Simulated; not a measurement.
# AlInSbAs: lattice vibrations and screening, part 3 of 4

This session takes AlInSbAs and sets out to find the equilibrium cell, relax to small forces and stress, compute the phonons at Γ and, if it has a gap, its response to an electric field and read the electric field gradients at the nuclei.

DFT PBE, scalar-relativistic, plane waves, PAW. The steps go on from the part before. The cell was made up by rule, so the compound may not exist in this form.

**7. Tight relaxation for the response runs, with the smearing for a metal**

Response runs need a geometry at rest under their own mesh and occupations; hence this stricter relaxation.

Contents of input.yaml:

```yaml
crystal:
  lattice:
    - [2.1809863305, 1.259193045, 7.2048281099]
    - [-2.1809863305, 1.259193045, 7.2048281099]
    - [0.0, -2.51838609, 7.2048281099]
  atoms:
    - { symbol: Al, position: [0.9950168504, 0.9950168504, 0.9950168504] }
    - { symbol: In, position: [0.5060831876, 0.5060831876, 0.5060831876] }
    - { symbol: Sb, position: [0.1190002396, 0.1190002396, 0.1190002396] }
    - { symbol: As, position: [0.6298997224, 0.6298997224, 0.6298997224] }
basis:
  ecutwfc: 420
kpoints:
  mp_grid: { grid: [12, 12, 12] }
hamiltonian:
  xc: pbe
scf:
  occupations: { method: fermi_dirac, width: 0.15 }
output:
  forces: true
  stress: true
  eigenvalues: true
relax:
  adjacent_minimum: "off"
  f_tol: 0.001
  max_steps: 60
  cell: { stress_tol: 0.01 }
```

Command:

```console
$ dft run input.yaml --threads 2 --pin off --max-ram 7168MiB --backend cpu --events-out ev --progress --plain --runs-dir out
```

The program printed:

```text
Warning: RAYON_NUM_THREADS=2 ignored (pool sized by the plan → 2); use --threads N
basis.fft_grid_basis auto: the FFT boxes are laid along the combinations [[1, 0, -1], [0, 1, -1], [0, 0, 1]] of the cell's own vectors, 4.362, 4.362 and 7.632 Å long. The dense box has 30×30×54 points. Along the cell's own vectors, as sized, it would have 54×54×54, 3.24 times as many. Of the 6 symmetry operations that the crystal satisfies within crystal.symmetry.tolerance (time reversal apart; of a slab, those that keep its plane) the dense box along the cell's own vectors carries 6, and the one as laid loses 4 of those. basis.fft_grid_basis: typed keeps the cell's own vectors: state it where this run's energies or levels are differenced outside the engine with another run's, or held beside a run that keeps those vectors.
band count auto-derived: 29 (N_el = 46.0; filled up to band 23; 28 by the electrons, moments and atoms)
Engine: dft, x86_64-unknown-linux-gnu
Pseudopotentials: kind: paw
Pseudopotential: Al, paw, valence charge 3, recommended cutoff 420 eV (normal), Al.paw
Pseudopotential: In, paw, valence charge 13, recommended cutoff 420 eV (normal), In.paw
Pseudopotential: Sb, paw, valence charge 15, recommended cutoff 420 eV (normal), Sb.paw
Pseudopotential: As, paw, valence charge 15, recommended cutoff 420 eV (normal), As.paw
Functional definition: PBE
  parameter kappa = 0.804
  parameter beta = 0.06672455060314922
  exchange = pbe_x(kappa = kappa, mu = beta*pi^2/3)
  correlation = pbe_c(beta = beta)
Crystal: 4 atoms, lattice volume = 118.719 Å³
Basis set: ecut = 420 eV, 2347 PW (Γ), FFT grids on a1−a3, a2−a3, a3, exchange–correlation on 60×60×108 points (8 copies of the dense FFT grid, shifted against one another)
Bands: 29, of which v1, the nominal top of the filled ones, is band 23 counted from 1 (22 counted from 0)
Symmetry: 6 space group operations
Space group: R3m (ITA 160), of the structure as read, at distance tolerance 4.9e-5 Å
k-points: 189 of 1728 (time reversal used)
Non-local potential: Al, projectors of the file, l = 0: 2, l = 1: 2, l = 2: 1
Non-local potential: In, projectors of the file, l = 0: 2, l = 1: 2, l = 2: 2, l = 3: 2
Non-local potential: Sb, projectors of the file, l = 0: 2, l = 1: 2, l = 2: 2, l = 3: 2
Non-local potential: As, projectors of the file, l = 0: 2, l = 1: 2, l = 2: 3, l = 3: 1
PAW form: soft (Blöchl's): semilocal exchange-correlation on the pseudo side does not see the compensation charge
PAW one-centre angular grid: Al, 110 points (default); XC on 64 Gauss nodes
PAW one-centre angular grid: In, 590 points (default); XC on 64 Gauss nodes
PAW one-centre angular grid: Sb, 590 points (default); XC on 64 Gauss nodes
PAW one-centre angular grid: As, 590 points (default); XC on 64 Gauss nodes
Initial density: superposition of atomic densities (neutral atoms: chi_scale 0, normalization atom), corrected by the library's trained network
Initial wavefunctions: pseudopotential atomic-orbital guess
Functional: x = pbe(κ = 0.804, μ = 0.2195149727645171), c = pbe(β = 0.06672455060314922)
SCF iter   1: F=—  HF=-17476.699494 eV  |F-HF|=—  |Δ(HF+E_count)|=         —  Δρ=2.98e-3  dr2=4.69e-2  ethr=1.77e-3  ⟨swp⟩=6.6  Hψ=24982  notcnv=0
preconditioner: auto → Kerker (q_TF=auto, 2.330 Å⁻¹)  [metal: Δε(μ)=0.091 eV  Ē_g=11.844 eV  σ=0.150 eV  W_gap=0.15  n_scr=28 (ndim 8)  ℏωp=17.4 eV  f_vac=0.054  D(μ)=0.19/eV (n_scr^D=0)]
SCF iter   2: F=—  HF=-17476.690890 eV  |F-HF|=—  |Δ(HF+E_count)|=   8.60e-3  Δρ=1.79e-3  dr2=2.17e-2  ethr=1.02e-4  ⟨swp⟩=1.0  Hψ=6993  notcnv=0
SCF iter   3: F=—  HF=-17476.685901 eV  |F-HF|=—  |Δ(HF+E_count)|=   4.99e-3  Δρ=8.73e-4  dr2=4.09e-3  ethr=4.72e-5  ⟨swp⟩=2.0  Hψ=5974  notcnv=0
SCF iter   4: F=—  HF=-17476.685068 eV  |F-HF|=—  |Δ(HF+E_count)|=   8.33e-4  Δρ=4.48e-4  dr2=9.74e-4  ethr=8.89e-6  ⟨swp⟩=2.1  Hψ=6170  notcnv=0
SCF iter   5: F=—  HF=-17476.684932 eV  |F-HF|=—  |Δ(HF+E_count)|=   1.36e-4  Δρ=2.34e-4  dr2=1.02e-4  ethr=2.12e-6  ⟨swp⟩=2.5  Hψ=9742  notcnv=0
SCF iter   6: F=—  HF=-17476.684908 eV  |F-HF|=—  |Δ(HF+E_count)|=   2.40e-5  Δρ=1.11e-4  dr2=3.65e-5  ethr=2.21e-7  ⟨swp⟩=2.0  Hψ=9723  notcnv=0
SCF iter   7: F=—  HF=-17476.684898 eV  |F-HF|=—  |Δ(HF+E_count)|=   1.00e-5  Δρ=4.49e-5  dr2=6.86e-6  ethr=7.94e-8  ⟨swp⟩=2.0  Hψ=9839  notcnv=0
SCF iter   8: F=—  HF=-17476.684902 eV  |F-HF|=—  |Δ(HF+E_count)|=   4.46e-6  Δρ=2.08e-5  dr2=1.03e-6  ethr=1.49e-8  ⟨swp⟩=2.0  Hψ=7092  notcnv=0
SCF iter   9: F=—  HF=-17476.684903 eV  |F-HF|=—  |Δ(HF+E_count)|=   9.23e-7  Δρ=8.12e-6  dr2=1.53e-7  ethr=2.23e-9  ⟨swp⟩=2.0  Hψ=8059  notcnv=0
SCF iter  10: F=-17476.684903 eV  HF=-17476.684903 eV  |F-HF|=2.49e-8  |Δ(HF+E_count)|=   1.51e-7  Δρ=3.04e-6  dr2=2.23e-8  ethr=2.17e-10  ⟨swp⟩=5.8  Hψ=21211  notcnv=0
SCF 1 converged in 10 iterations: F = -17476.684903 eV  dr2 = 2.23e-8
relax step   1: F+E_penalty+E_count = -17476.68490317 eV  Δ(F+E_penalty+E_count) = +0.000e0 eV  max|allowed force component| = 3.958e-2 eV/Å  Δτ_max = 0.0000 Å  P = +0.052 GPa  Ω = 118.719 Å³  (10 SCF iters, dr2 threshold 1.00e-7 eV, accepted)
Crystal: 4 atoms, lattice volume = 118.965 Å³
Initial density: handed on by an earlier stage of this run
Initial wavefunctions: those handed on with the density
iter 1 solved again at ethr=9.61e-7 eV; its pass at ethr=3.10e-3 eV (dr2=4.42e-4 eV) is discarded
SCF iter   1: F=—  HF=-17476.684595 eV  |F-HF|=—  |Δ(HF+E_count)|=         —  Δρ=6.53e-4  dr2=4.53e-4  ethr=9.61e-7  ⟨swp⟩=3.0  Hψ=28271  notcnv=0
preconditioner: auto → Kerker (q_TF=auto, 2.329 Å⁻¹)  [metal: Δε(μ)=0.145 eV  Ē_g=11.775 eV  σ=0.150 eV  W_gap=0.23  n_scr=28 (ndim 8)  ℏωp=17.4 eV  f_vac=0.047  D(μ)=0.30/eV (n_scr^D=0)]
SCF iter   2: F=—  HF=-17476.684516 eV  |F-HF|=—  |Δ(HF+E_count)|=   7.89e-5  Δρ=3.39e-4  dr2=1.91e-4  ethr=9.61e-7  ⟨swp⟩=2.0  Hψ=5962  notcnv=0
SCF iter   3: F=—  HF=-17476.684482 eV  |F-HF|=—  |Δ(HF+E_count)|=   3.42e-5  Δρ=8.04e-5  dr2=4.43e-5  ethr=4.14e-7  ⟨swp⟩=2.1  Hψ=7884  notcnv=0
SCF iter   4: F=—  HF=-17476.684472 eV  |F-HF|=—  |Δ(HF+E_count)|=   9.39e-6  Δρ=3.94e-5  dr2=9.51e-6  ethr=9.63e-8  ⟨swp⟩=2.0  Hψ=9709  notcnv=0
SCF iter   5: F=—  HF=-17476.684469 eV  |F-HF|=—  |Δ(HF+E_count)|=   2.77e-6  Δρ=2.54e-5  dr2=3.60e-6  ethr=2.07e-8  ⟨swp⟩=2.0  Hψ=9580  notcnv=0
SCF iter   6: F=—  HF=-17476.684469 eV  |F-HF|=—  |Δ(HF+E_count)|=   3.98e-7  Δρ=1.03e-5  dr2=2.84e-7  ethr=7.82e-9  ⟨swp⟩=2.7  Hψ=9622  notcnv=0
SCF iter   7: F=-17476.684469 eV  HF=-17476.684469 eV  |F-HF|=2.68e-8  |Δ(HF+E_count)|=   7.39e-8  Δρ=3.60e-6  dr2=3.83e-8  ethr=2.13e-10  ⟨swp⟩=6.1  Hψ=22192  notcnv=0
SCF 2 converged in 7 iterations: F = -17476.684469 eV  dr2 = 3.83e-8
relax step   2: F+E_penalty+E_count = -17476.68446910 eV  Δ(F+E_penalty+E_count) = +4.341e-4 eV  max|allowed force component| = 7.716e-2 eV/Å  Δτ_max = 0.0132 Å  P = -0.122 GPa  Ω = 118.965 Å³  energy of the carried Pulay correction = -4.744e-5 eV  (7 SCF iters, dr2 threshold 9.79e-8 eV, rejected (line search))
Crystal: 4 atoms, lattice volume = 118.797 Å³
iter 1 solved again at ethr=3.28e-7 eV; its pass at ethr=3.10e-3 eV (dr2=1.51e-4 eV) is discarded
SCF iter   1: F=—  HF=-17476.685193 eV  |F-HF|=—  |Δ(HF+E_count)|=         —  Δρ=4.00e-4  dr2=1.52e-4  ethr=3.28e-7  ⟨swp⟩=3.0  Hψ=29687  notcnv=0
preconditioner: auto → Kerker (q_TF=auto, 2.329 Å⁻¹)  [metal: Δε(μ)=0.007 eV  Ē_g=11.781 eV  σ=0.150 eV  W_gap=0.01  n_scr=28 (ndim 8)  ℏωp=17.4 eV  f_vac=0.046  D(μ)=0.28/eV (n_scr^D=0)]
SCF iter   2: F=—  HF=-17476.685165 eV  |F-HF|=—  |Δ(HF+E_count)|=   2.79e-5  Δρ=2.09e-4  dr2=6.28e-5  ethr=3.28e-7  ⟨swp⟩=2.0  Hψ=6070  notcnv=0
SCF iter   3: F=—  HF=-17476.685144 eV  |F-HF|=—  |Δ(HF+E_count)|=   2.12e-5  Δρ=4.75e-5  dr2=1.42e-5  ethr=1.37e-7  ⟨swp⟩=2.0  Hψ=7949  notcnv=0
SCF iter   4: F=—  HF=-17476.685143 eV  |F-HF|=—  |Δ(HF+E_count)|=   7.20e-7  Δρ=2.18e-5  dr2=3.05e-6  ethr=3.08e-8  ⟨swp⟩=2.0  Hψ=9653  notcnv=0
SCF iter   5: F=—  HF=-17476.685145 eV  |F-HF|=—  |Δ(HF+E_count)|=   1.39e-6  Δρ=1.38e-5  dr2=1.15e-6  ethr=6.63e-9  ⟨swp⟩=2.0  Hψ=9608  notcnv=0
SCF iter   6: F=—  HF=-17476.685144 eV  |F-HF|=—  |Δ(HF+E_count)|=   1.70e-7  Δρ=6.00e-6  dr2=1.06e-7  ethr=2.50e-9  ⟨swp⟩=2.0  Hψ=9839  notcnv=0
SCF iter   7: F=—  HF=-17476.685144 eV  |F-HF|=—  |Δ(HF+E_count)|=   2.29e-8  Δρ=2.15e-6  dr2=1.34e-8  ethr=2.31e-10  ⟨swp⟩=2.0  Hψ=6706  notcnv=0
SCF iter   8: F=—  HF=-17476.685144 eV  |F-HF|=—  |Δ(HF+E_count)|=   1.04e-8  Δρ=8.70e-7  dr2=2.36e-9  ethr=2.91e-11  ⟨swp⟩=2.0  Hψ=7079  notcnv=0
SCF iter   9: F=—  HF=-17476.685144 eV  |F-HF|=—  |Δ(HF+E_count)|=   2.29e-9  Δρ=3.92e-7  dr2=3.24e-10  ethr=5.14e-12  ⟨swp⟩=2.0  Hψ=7989  notcnv=0
SCF iter  10: F=—  HF=-17476.685144 eV  |F-HF|=—  |Δ(HF+E_count)|=  3.38e-10  Δρ=1.13e-7  dr2=2.89e-11  ethr=1.00e-12  ⟨swp⟩=2.0  Hψ=7978  notcnv=0
SCF iter  11: F=—  HF=-17476.685144 eV  |F-HF|=—  |Δ(HF+E_count)|=  1.09e-11  Δρ=3.11e-8  dr2=4.29e-12  ethr=1.00e-12  ⟨swp⟩=1.0  Hψ=5481  notcnv=0
SCF iter  12: F=-17476.685144 eV  HF=-17476.685144 eV  |F-HF|=3.64e-12  |Δ(HF+E_count)|=  3.64e-12  Δρ=1.51e-8  dr2=7.90e-13  ethr=1.00e-12  ⟨swp⟩=5.8  Hψ=21494  notcnv=0
SCF 3 converged in 12 iterations: F = -17476.685144 eV  dr2 = 7.90e-13
relax step   3: F+E_penalty+E_count = -17476.68514447 eV  Δ(F+E_penalty+E_count) = -2.413e-4 eV  max|allowed force component| = 2.524e-3 eV/Å  Δτ_max = 0.0053 Å  P = -0.010 GPa  Ω = 118.797 Å³  energy of the carried Pulay correction = -1.505e-5 eV  (12 SCF iters, accepted)
Crystal: 4 atoms, lattice volume = 118.775 Å³
iter 1 solved again at ethr=6.59e-10 eV; its pass at ethr=3.10e-3 eV (dr2=3.03e-7 eV) is discarded
SCF iter   1: F=—  HF=-17476.685161 eV  |F-HF|=—  |Δ(HF+E_count)|=         —  Δρ=1.43e-5  dr2=2.44e-7  ethr=6.59e-10  ⟨swp⟩=3.0  Hψ=29863  notcnv=0
preconditioner: auto → Kerker (q_TF=auto, 2.329 Å⁻¹)  [metal: Δε(μ)=0.023 eV  Ē_g=11.784 eV  σ=0.150 eV  W_gap=0.04  n_scr=28 (ndim 8)  ℏωp=17.4 eV  f_vac=0.047  D(μ)=0.28/eV (n_scr^D=0)]
SCF iter   2: F=—  HF=-17476.685150 eV  |F-HF|=—  |Δ(HF+E_count)|=   1.04e-5  Δρ=8.53e-6  dr2=1.10e-7  ethr=5.30e-10  ⟨swp⟩=2.0  Hψ=6484  notcnv=0
SCF iter   3: F=—  HF=-17476.685150 eV  |F-HF|=—  |Δ(HF+E_count)|=   1.27e-8  Δρ=1.38e-6  dr2=7.57e-9  ethr=2.39e-10  ⟨swp⟩=2.0  Hψ=6229  notcnv=0
SCF iter   4: F=—  HF=-17476.685150 eV  |F-HF|=—  |Δ(HF+E_count)|=  6.04e-10  Δρ=7.81e-7  dr2=2.41e-9  ethr=1.65e-11  ⟨swp⟩=2.2  Hψ=9674  notcnv=0
SCF iter   5: F=—  HF=-17476.685150 eV  |F-HF|=—  |Δ(HF+E_count)|=  6.84e-10  Δρ=3.67e-7  dr2=7.81e-10  ethr=5.24e-12  ⟨swp⟩=2.0  Hψ=9790  notcnv=0
SCF iter   6: F=-17476.685150 eV  HF=-17476.685150 eV  |F-HF|=6.55e-11  |Δ(HF+E_count)|=  1.09e-11  Δρ=1.95e-7  dr2=1.99e-10  ethr=1.13e-12  ⟨swp⟩=4.1  Hψ=17161  notcnv=0
SCF 4 converged in 6 iterations: F = -17476.685150 eV  dr2 = 1.99e-10
relax step   4: F+E_penalty+E_count = -17476.68515048 eV  Δ(F+E_penalty+E_count) = -6.007e-6 eV  max|allowed force component| = 1.089e-3 eV/Å  Δτ_max = 0.0004 Å  P = -0.003 GPa  Ω = 118.775 Å³  energy of the carried Pulay correction = -1.087e-5 eV  (6 SCF iters, dr2 threshold 5.18e-10 eV, accepted)
Crystal: 4 atoms, lattice volume = 118.769 Å³
iter 1 solved again at ethr=5.83e-11 eV; its pass at ethr=3.10e-3 eV (dr2=2.68e-8 eV) is discarded
SCF iter   1: F=—  HF=-17476.685162 eV  |F-HF|=—  |Δ(HF+E_count)|=         —  Δρ=3.74e-6  dr2=3.44e-8  ethr=5.83e-11  ⟨swp⟩=3.1  Hψ=29916  notcnv=0
SCF iter   2: F=—  HF=-17476.685152 eV  |F-HF|=—  |Δ(HF+E_count)|=   1.04e-5  Δρ=1.97e-6  dr2=1.18e-8  ethr=5.83e-11  ⟨swp⟩=2.0  Hψ=7101  notcnv=0
SCF iter   3: F=—  HF=-17476.685152 eV  |F-HF|=—  |Δ(HF+E_count)|=   1.01e-9  Δρ=7.32e-7  dr2=3.22e-9  ethr=2.57e-11  ⟨swp⟩=1.3  Hψ=5566  notcnv=0
SCF iter   4: F=—  HF=-17476.685152 eV  |F-HF|=—  |Δ(HF+E_count)|=  2.87e-10  Δρ=3.66e-7  dr2=7.09e-10  ethr=7.00e-12  ⟨swp⟩=2.1  Hψ=9804  notcnv=0
SCF iter   5: F=—  HF=-17476.685152 eV  |F-HF|=—  |Δ(HF+E_count)|=  1.82e-11  Δρ=2.17e-7  dr2=2.01e-10  ethr=1.54e-12  ⟨swp⟩=2.0  Hψ=9759  notcnv=0
SCF iter   6: F=-17476.685152 eV  HF=-17476.685152 eV  |F-HF|=3.64e-12  |Δ(HF+E_count)|=  7.28e-12  Δρ=8.39e-8  dr2=2.68e-11  ethr=1.00e-12  ⟨swp⟩=4.9  Hψ=17024  notcnv=0
SCF 5 converged in 6 iterations: F = -17476.685152 eV  dr2 = 2.68e-11
relax step   5: F+E_penalty+E_count = -17476.68515182 eV  Δ(F+E_penalty+E_count) = -1.342e-6 eV  max|allowed force component| = 1.035e-4 eV/Å  Δτ_max = 0.0001 Å  P = -0.000 GPa  Ω = 118.769 Å³  energy of the carried Pulay correction = -9.657e-6 eV  (6 SCF iters, dr2 threshold 7.41e-11 eV, accepted)
Initial wavefunctions: pseudopotential atomic-orbital guess (no wavefunctions were taken with the density)
iter 1 solved again at ethr=3.42e-7 eV; its pass at ethr=3.10e-3 eV (dr2=1.57e-4 eV) is discarded
SCF iter   1: F=—  HF=-17476.685174 eV  |F-HF|=—  |Δ(HF+E_count)|=         —  Δρ=2.36e-6  dr2=4.25e-9  ethr=3.42e-7  ⟨swp⟩=3.0  Hψ=39368  notcnv=0
eigensolver tolerance schedule: the retry pair's looser diagonalisation over-reported the residual by 37031.18 of it (diagonalisation noise at an unbounded share of the residual, at the tolerance the schedule requests for it); recorded, not acted on — ethr = c·dr2/N_el stays at c = 1.0e-1
SCF iter   2: F=—  HF=-17476.685163 eV  |F-HF|=—  |Δ(HF+E_count)|=   1.05e-5  Δρ=1.07e-6  dr2=6.44e-10  ethr=9.24e-12  ⟨swp⟩=3.2  Hψ=13703  notcnv=0
SCF iter   3: F=—  HF=-17476.685163 eV  |F-HF|=—  |Δ(HF+E_count)|=   5.89e-9  Δρ=7.41e-7  dr2=3.28e-10  ethr=1.40e-12  ⟨swp⟩=1.0  Hψ=5481  notcnv=0
SCF iter   4: F=—  HF=-17476.685163 eV  |F-HF|=—  |Δ(HF+E_count)|=   5.15e-9  Δρ=7.20e-8  dr2=9.55e-12  ethr=1.00e-12  ⟨swp⟩=2.0  Hψ=6598  notcnv=0
SCF iter   5: F=-17476.685163 eV  HF=-17476.685163 eV  |F-HF|=3.64e-12  |Δ(HF+E_count)|=  3.64e-12  Δρ=2.23e-8  dr2=1.58e-12  ethr=1.00e-12  ⟨swp⟩=6.8  Hψ=24367  notcnv=0
SCF 6 converged in 5 iterations: F = -17476.685163 eV  dr2 = 1.58e-12
relax step   6: F+E_penalty+E_count = -17476.68516336 eV  Δ(F+E_penalty+E_count) = -1.154e-5 eV  max|allowed force component| = 1.052e-4 eV/Å  Δτ_max = 0.0000 Å  P = -0.000 GPa  Ω = 118.769 Å³  stress off target by 2.02e-4 GPa  SCF on the basis re-selected at this cell (its energy is not comparable with the rows above)  (5 SCF iters)
basis re-selected at this cell: Δ(F+E_penalty+E_count) = -1.154e-5 eV, ΔP = -0.000 GPa vs the last step (what re-selecting the basis moved, of the pressure what is left beyond the Pulay correction that the steps carried, after the strain that the cell walked since its last selection, with what the two solves' SCF thresholds leave and, on support functions, any second-order correction that the steps lacked; it is no measure of the basis error at this ecutwfc). This SCF's stress stands 2.02e-4 GPa from its target on what of the cell is left free (relax.cell.stress_tol is 1.00e-2 GPa) and its largest allowed force component is 1.05e-4 eV/Å (relax.f_tol is 1.00e-3 eV/Å): within both
SCF converged after 5 iterations
Free energy (F): -17476.685163 eV
Harris-Foulkes:  -17476.685163 eV  (|F-HF|=3.64e-12)
Internal energy: -17476.660967 eV  (E = F + TS)
E sigma→0 (E₀):  -17476.673065 eV
Entropy (-TS):   -0.024197 eV (-6.049 meV/atom)
Fermi energy:    7.031725 eV
--- Per-component energies (eV) ---
  E_band       = -547.000418
  E_kinetic    = 574.230270
  E_local      = -5531.741017  (includes V_loc(G=0)·N_el)
  E_nonlocal   = 69.963842
  E_hartree    = 2607.615965
  E_xc         = -471.142178
  E_vxc        = -301.806969  (∫ρ·V_xc dr)
  E_paw        = -11034.573170  (= ΣΔE_a)
  E_vpaw       = -572.878480  (= ΣTr[D̂ρ^β])
  E_aug_tail   = 0.000030  (compensation charges beyond the density's cutoff)
  E_ewald      = -3691.014709
  E_smearing   = -0.024197  (= −TS)
  E_closure    = 0.000000  (closes the sum)
  Σ components = -17476.685163   (vs F -17476.685163, Δ=0.00e0)
--- Forces (eV/Å), atoms counted from 1 ---
  atom   1  Al     0.00000000     0.00000000    -0.00007041
  atom   2  In    -0.00000000    -0.00000000    -0.00009138
  atom   3  Sb    -0.00000000    -0.00000000     0.00010509
  atom   4  As    -0.00000000    -0.00000000     0.00005637
  max |Σ_I F_I| component: 3.23e-7 eV/Å
--- Stress (GPa, compression-positive) ---
       -0.000187       0.000000       0.000000
        0.000000      -0.000187       0.000000
        0.000000      -0.000000       0.000202
  P = ⅓ Tr σ = -0.0001 GPa (-0.001 kbar)
--- Band table (eV; the first three rows and the last of 189) ---
  k-point 0: bands = ["-28.6564", "-28.6497", "-28.6497", "-28.6443", "-28.6443", "-21.5732", "-21.5732", "-21.5708", "-21.5533", "-21.5533", "-7.7268", "-7.6863", "-7.6863", "-7.6041", "-7.6041", "-4.7799", "-3.1107", "1.0059", "5.1160", "5.1160", "6.0550", "6.5860", "6.9837", "6.9837", "8.0628", "9.8038", "9.8038", "10.0055", "10.7632"]
  k-point 1: bands = ["-28.6564", "-28.6497", "-28.6497", "-28.6443", "-28.6443", "-21.5732", "-21.5731", "-21.5707", "-21.5533", "-21.5531", "-7.7268", "-7.6888", "-7.6842", "-7.6054", "-7.6040", "-4.7336", "-3.0629", "1.0440", "4.5601", "5.0458", "6.0038", "6.2099", "6.8268", "7.2011", "8.4952", "9.7079", "9.9961", "10.2129", "10.6719"]
  k-point 2: bands = ["-28.6563", "-28.6497", "-28.6497", "-28.6443", "-28.6442", "-21.5733", "-21.5727", "-21.5703", "-21.5534", "-21.5527", "-7.7291", "-7.6931", "-7.6787", "-7.6087", "-7.6035", "-4.6009", "-2.9255", "1.1401", "3.7378", "4.8712", "4.9863", "5.9493", "6.4688", "7.8490", "8.9248", "9.5834", "10.2675", "10.4870", "11.2422"]
  k-point 188: bands = ["-28.6564", "-28.6497", "-28.6497", "-28.6443", "-28.6443", "-21.5732", "-21.5732", "-21.5708", "-21.5533", "-21.5533", "-7.7263", "-7.6864", "-7.6864", "-7.6040", "-7.6040", "-4.6084", "-3.5147", "2.6880", "3.1829", "5.1764", "5.1764", "6.7581", "6.7581", "7.0420", "8.9172", "10.2056", "10.2056", "10.7449", "11.0266"]
--- Relaxed structure (5 steps of the walk, 4 accepted, 1 SCFs on fresh bases) ---
  F+E_penalty+E_count = -17476.68516336 eV   max|allowed force component| = 1.052e-4 eV/Å   (the final SCF, on the basis selected at the relaxed cell)
  cell:  # Å, volume = 118.7691 Å³
    - [2.1801948135909153, 1.2587360625125414, 7.213105489115767]
    - [-2.1801948135909153, 1.2587360625125414, 7.213105489115767]
    - [4.130486606163216e-34, -2.517472125025083, 7.213105489115767]
  atoms:
    - { symbol: Al, position: [0.9948341238763908, 0.9948341238763908, 0.9948341238763908] }
    - { symbol: In, position: [0.5063325338508461, 0.5063325338508461, 0.5063325338508461] }
    - { symbol: Sb, position: [0.11884413411801557, 0.11884413411801557, 0.11884413411801557] }
    - { symbol: As, position: [0.6299892081547478, 0.6299892081547478, 0.6299892081547478] }
```

Wall time 4.2 min (2 threads of Intel Xeon Platinum 8259CL at 2.50GHz (Skylake/Cascade Lake), shared host); peak memory 0.87 GiB.

The steps of the relaxation:

| step | E - E(step 1) (eV/cell) | largest force component (eV/Å) | pressure (GPa) | volume (Å³) |
| --- | --- | --- | --- | --- |
| 1 | 0.0000 | 0.0396 | 0.05 | 118.72 |
| 2 | 0.0004 | 0.0772 | -0.12 | 118.97 |
| 3 | -0.0002 | 0.0025 | -0.01 | 118.80 |
| 4 | -0.0002 | 0.0011 | 0.00 | 118.78 |
| 5 | -0.0002 | 0.0001 | 0.00 | 118.77 |
| 6 | -0.0003 | 0.0001 | 0.00 | 118.77 |

Step 1 is the start. Step 6 repeats the geometry before it on a plane-wave basis chosen anew for that cell, so its energy need not be comparable with the rows above. Step 2 was tried and not accepted.

Lengths and angles in the start's conventional setting:

|  | before | after | change |
| --- | --- | --- | --- |
| a (Å) | 4.362 | 4.360 | 0.0 % |
| b (Å) | 4.362 | 4.360 | 0.0 % |
| c (Å) | 21.614 | 21.639 | +0.1 % |
| volume (Å³/atom) | 29.68 | 29.69 | 0.0 % |
| shortest distance (Å) | 2.610 | 2.608 | -0.1 % |
| space group (0.01 Å) | R3m | R3m | same |

Forces and stress were held to the start's 6 operations: a distortion of lower symmetry was not tested.

(Part 3 of 4 ends here.)
